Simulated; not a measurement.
CH7AsBN, SMILES NBC[AsH2]: vertical energies of changing the electron count, run with an electronic-structure code through its Python package.

`ip.py`
```python
# -*- coding: utf-8 -*-
"""Vertical ionisation energy of CH7AsBN."""

import dft as az

BASIS = "6-31G*"
FUNCTIONAL = "r2scan"
DISPERSION = "d3bj"


def energy(molecule, charge=0, unpaired=0):
    calc = (
        molecule.calculation()
        .basis(gaussian=BASIS)
        .functional(FUNCTIONAL, dispersion=DISPERSION)
    )
    if charge:
        calc = calc.charge(charge)
    if unpaired:
        calc = calc.spin("collinear", total=unpaired)
    return calc.run(threads=1, pin="off").report["free_energy_ev"]

geometry_ang = [
    ("N", [-1.1693, 1.5342, 0.1955]),
    ("B", [-0.089, 0.7247, 0.7404]),
    ("C", [-0.0354, -0.8215, 0.3888]),
    ("As", [0.4109, -1.0696, -1.5251]),
    ("H", [-1.0852, 1.6217, -0.869]),
    ("H", [-1.0864, 2.564, 0.5495]),
    ("H", [0.7193, 1.2023, 1.5001]),
    ("H", [-0.9204, -1.296, 0.6718]),
    ("H", [0.827, -1.2667, 1.026]),
    ("H", [1.838, -0.6546, -1.3574]),
    ("H", [0.6557, -2.5955, -1.3]),
]
geometry = az.Crystal.molecule()
for symbol, xyz in geometry_ang:
    geometry = geometry.atom(symbol, xyz)

# delta-SCF style differences, no relaxation
parent = energy(geometry, 0, 0)
cation = energy(geometry, 1, 1)
print(f"E(N)   = {parent:.5f} eV")
print(f"E(N-1) = {cation:.5f} eV  (1 unpaired)")
print(f"vertical ionisation energy {cation - parent:.3f} eV")
```

What does it cost to change the electron count at this fixed geometry?

At this unrelaxed geometry removing an electron costs 8.96 eV.

The run itself:

```console
$ python ip.py
DeckWarning: the engine holds no damping parameters fitted to this dispersion correction and functional, so the run takes those fitted to r2scan beside the three-body term, which d3bj leaves out (hamiltonian.dispersion, under Limitations)
E(N)   = -64148.33886 eV
E(N-1) = -64139.37548 eV  (1 unpaired)
vertical ionisation energy 8.963 eV
```
(Warnings from the package without file and line.)

What to keep in mind:
- Total energies depend on the basis set; only differences at equal settings carry meaning.
- The geometry is a force-field or estimated start, not a minimum of this method, and the basis set is short of its limit. All parts are taken at fixed geometry, without zero-point energy. At an unrelaxed start these energies can be a whole eV from those at the minimum, and a small affinity can change sign.
- A dispersion term here runs with damping parameters fitted for another variant or functional.
- Run time: 25 s on 1 thread of Arm Neoverse V2, with other jobs on the host, peak memory 0.33 GiB.
